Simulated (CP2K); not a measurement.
# PM6 run of CHClGeNO (SMILES O=C=[N][GeH][Cl])

What is the energy change on altering one bond length of CHClGeNO at PM6? 

The calculation is run with CP2K 2026.2.

7 further runs of the same task are left out: 2 that didn't finish, 5 set aside as unsound or not needed. Runs told in other sessions of the task aren't counted.

## (1) Starting point

CHClGeNO has 6 atoms, charge 0, and is taken as a doublet. As SMILES, `O=C=[N][GeH][Cl]`. The shape is that of a PBE0-D4/def2-TZVP optimisation. This is one conformer, not always the lowest.

Bond lengths: O1–C2 1.162 Å, C2–N3 1.206 Å, N3–Ge4 1.830 Å, Ge4–Cl5 2.157 Å, Ge4–H6 1.549 Å. Angles: O1–C2–N3 176.3°, C2–N3–Ge4 138.6°, N3–Ge4–Cl5 107.6°, N3–Ge4–H6 105.4°, Cl5–Ge4–H6 108.2°.

## (2) The energy at PM6

Input file molecule.xyz:

```xyz
6

O      0.024100    -1.617100    -2.245100
C     -0.242900    -1.020000    -1.284700
N     -0.575200    -0.454300    -0.273000
Ge    -0.153300     1.067300     0.651100
Cl     1.946900     0.976200     1.132800
H     -0.957700     0.983900     1.972700
```

Input file qs.inp:

```
&global
    project qs
    run_type ENERGY
    print_level MEDIUM
&end global
&force_eval
    method Quickstep
    &dft
        multiplicity 2
        unrestricted_kohn_sham T
        &qs
            method PM6
            eps_default 1.0E-10
            &se
                &coulomb
                    cutoff [angstrom] 50
                    rc_range [angstrom] 0
                &end coulomb
                &exchange
                    cutoff [angstrom] 50
                    rc_range [angstrom] 0
                &end exchange
            &end se
        &end qs
        &poisson
            periodic NONE
            poisson_solver ANALYTIC
        &end poisson
        &scf
            scf_guess ATOMIC
            eps_scf 1.0E-06
            max_scf 150
            added_mos 2
            &diagonalization
                algorithm STANDARD
            &end diagonalization
            &mixing
                method DIRECT_P_MIXING
                alpha 0.4
            &end mixing
        &end scf
        &print
            &moments
                periodic F
                reference COM
                max_moment 1
            &end moments
            &mo ON
                energies T
                occupation_numbers T
                ndigits 6
                &each
                    qs_scf 0
                &end each
                add_last NUMERIC
            &end mo
            &hirshfeld OFF
            &end hirshfeld
        &end print
    &end dft
    &subsys
        &cell
            abc 12.9 12.7 14.2
            periodic NONE
        &end cell
        &topology
            coord_file_name molecule.xyz
            coord_file_format XYZ
            &center_coordinates
            &end center_coordinates
        &end topology
    &end subsys
&end force_eval
```

Started as:

```bash
OMP_NUM_THREADS=1 cp2k.psmp -i qs.inp -o qs.out
```

The log of the run:

```text
CP2K| version string:                                       CP2K version 2026.2
[...]
 GLOBAL| Method name                                                        CP2K
[...]
 GLOBAL| Run type                                                         ENERGY
[...]
                             - Atoms:                                          6
[...]
                             - Spherical basis functions:                     26
[...]
 Number of electrons:                                                         14
[...]
     1 P_Mix/Diag. 0.40E+00    0.0     0.36307931       -29.7124909670 -2.97E+01
[...]
    22 DIIS/Diag.  0.29E-06    0.0     0.00000084       -34.6158938713 -1.38E-11
  *** SCF run converged in    22 steps ***
  Core-core repulsion energy [eV]:                           1493.35197100315509
  Core Hamiltonian energy [eV]:                             -1526.35388310565554
  Two-electron integral energy [eV]:                        -1817.88892713325868
  Electronic energy [eV]:                                   -2435.29834667228488
  Total energy [eV]:                                         -941.94637566912991
  Atomic reference energy [eV]:                               940.40010124121625
  Heat of formation [kcal/mol]:                               -35.65793823131848
[...]
 SE_DIPOLE| Moment [Debye]          1.91076690      -2.14847991      -1.69676764
 SE_DIPOLE| Derivative [a.u.]       0.00000000       0.00000000       0.00000000
 ENERGY| Total FORCE_EVAL ( QS ) energy [hartree]            -34.615893871276889
[...]
```

It took 0.24 s on 1 thread of Arm Neoverse V2, shared host.

## (3) The distorted shape at the same level

Input file molecule.xyz:

```xyz
6

O     -1.026013    -1.571549    -2.485953
C     -1.293013    -0.974449    -1.525553
N     -1.625313    -0.408749    -0.513853
Ge    -1.203413     1.112851     0.410247
Cl     1.946900     0.976200     1.132800
H     -2.007813     1.029451     1.731847
```

Input file molecule.inp:

```
&FORCE_EVAL
    METHOD QS
    &DFT
        MULTIPLICITY 2
        SPIN_POLARIZED T
        &QS
            METHOD PM6
            EPS_DEFAULT 1.0E-10
            &SE
                &COULOMB
                    CUTOFF [angstrom] 50
                    RC_RANGE [angstrom] 0
                &END COULOMB
                &EXCHANGE
                    CUTOFF [angstrom] 50
                    RC_RANGE [angstrom] 0
                &END EXCHANGE
            &END SE
        &END QS
        &POISSON
            PERIODIC NONE
            POISSON_SOLVER ANALYTIC
        &END POISSON
        &SCF
            SCF_GUESS ATOMIC
            EPS_SCF 1.0E-06
            MAX_SCF 150
            ADDED_MOS 2
            &DIAGONALIZATION
                ALGORITHM STANDARD
            &END DIAGONALIZATION
            &MIXING
                METHOD DIRECT_P_MIXING
                ALPHA 0.4
            &END MIXING
        &END SCF
        &PRINT
            &MOMENTS
                PERIODIC F
                REFERENCE COM
                MAX_MOMENT 1
            &END MOMENTS
            &MO ON
                ENERGIES T
                OCCUPATION_NUMBERS T
                NDIGITS 6
                &EACH
                    QS_SCF 0
                &END EACH
                ADD_LAST NUMERIC
            &END MO
            &HIRSHFELD OFF
            &END HIRSHFELD
        &END PRINT
    &END DFT
    &SUBSYS
        &CELL
            ABC 14 12.7 14.2
            PERIODIC NONE
        &END CELL
        &TOPOLOGY
            COORD_FILE_NAME molecule.xyz
            COORD_FILE_FORMAT XYZ
            &CENTER_COORDINATES
            &END CENTER_COORDINATES
        &END TOPOLOGY
    &END SUBSYS
&END FORCE_EVAL
&GLOBAL
    PROJECT molecule
    RUN_TYPE ENERGY
    PRINT_LEVEL MEDIUM
&END GLOBAL
```

Started as:

```bash
OMP_NUM_THREADS=1 cp2k.psmp -i molecule.inp > molecule.out 2>&1
```

The log of the run:

```text
CP2K| version string:                                       CP2K version 2026.2
[...]
 GLOBAL| Method name                                                        CP2K
[...]
 GLOBAL| Run type                                                         ENERGY
[...]
                             - Atoms:                                          6
[...]
                             - Spherical basis functions:                     26
[...]
 Number of electrons:                                                         14
[...]
     1 P_Mix/Diag. 0.40E+00    0.0     0.39437561       -29.8075598441 -2.98E+01
[...]
    27 DIIS/Diag.  0.11E-06    0.0     0.00000059       -34.5208451933 -1.52E-12
  *** SCF run converged in    27 steps ***
  Core-core repulsion energy [eV]:                           1383.94121219167823
  Core Hamiltonian energy [eV]:                             -1529.83118302510820
  Two-electron integral energy [eV]:                        -1586.93999755076106
  Electronic energy [eV]:                                   -2323.30118180048885
  Total energy [eV]:                                         -939.35996960881062
  Atomic reference energy [eV]:                               940.40010124121625
  Heat of formation [kcal/mol]:                                23.98600716096843
[...]
 SE_DIPOLE| Moment [Debye]          9.38451718      -1.91157713       0.92859034
 SE_DIPOLE| Derivative [a.u.]       0.00000000       0.00000000       0.00000000
 ENERGY| Total FORCE_EVAL ( QS ) energy [hartree]            -34.520845193342922
[...]
```

Wall time 0.26 s (1 thread of Arm Neoverse V2, shared host).

## (4) What came out

At PM6:

```
                                                           quantity           value
                                          first shape: total energy    -34.61589 Eh
                                         first shape: dipole moment          3.34 D
                    first shape: HOMO energy (highest over α and β)        -8.57 eV
                     first shape: LUMO energy (lowest over α and β)        -2.56 eV
                                     first shape: heat of formation  -35.7 kcal/mol
                                      distorted shape: total energy    -34.52085 Eh
                                     distorted shape: dipole moment          9.62 D
                distorted shape: HOMO energy (highest over α and β)        -9.10 eV
                 distorted shape: LUMO energy (lowest over α and β)        -3.75 eV
                                 distorted shape: heat of formation   24.0 kcal/mol
energy change with the Ge4–Cl5 bond stretched from 2.157 to 3.235 Å        2.586 eV
```

What this shows: With the Ge4–Cl5 bond stretched from 2.157 to 3.235 Å the energy rises by 2.59 eV (60 kcal/mol). The first shape isn't relaxed at this level, so the change isn't measured from a minimum.
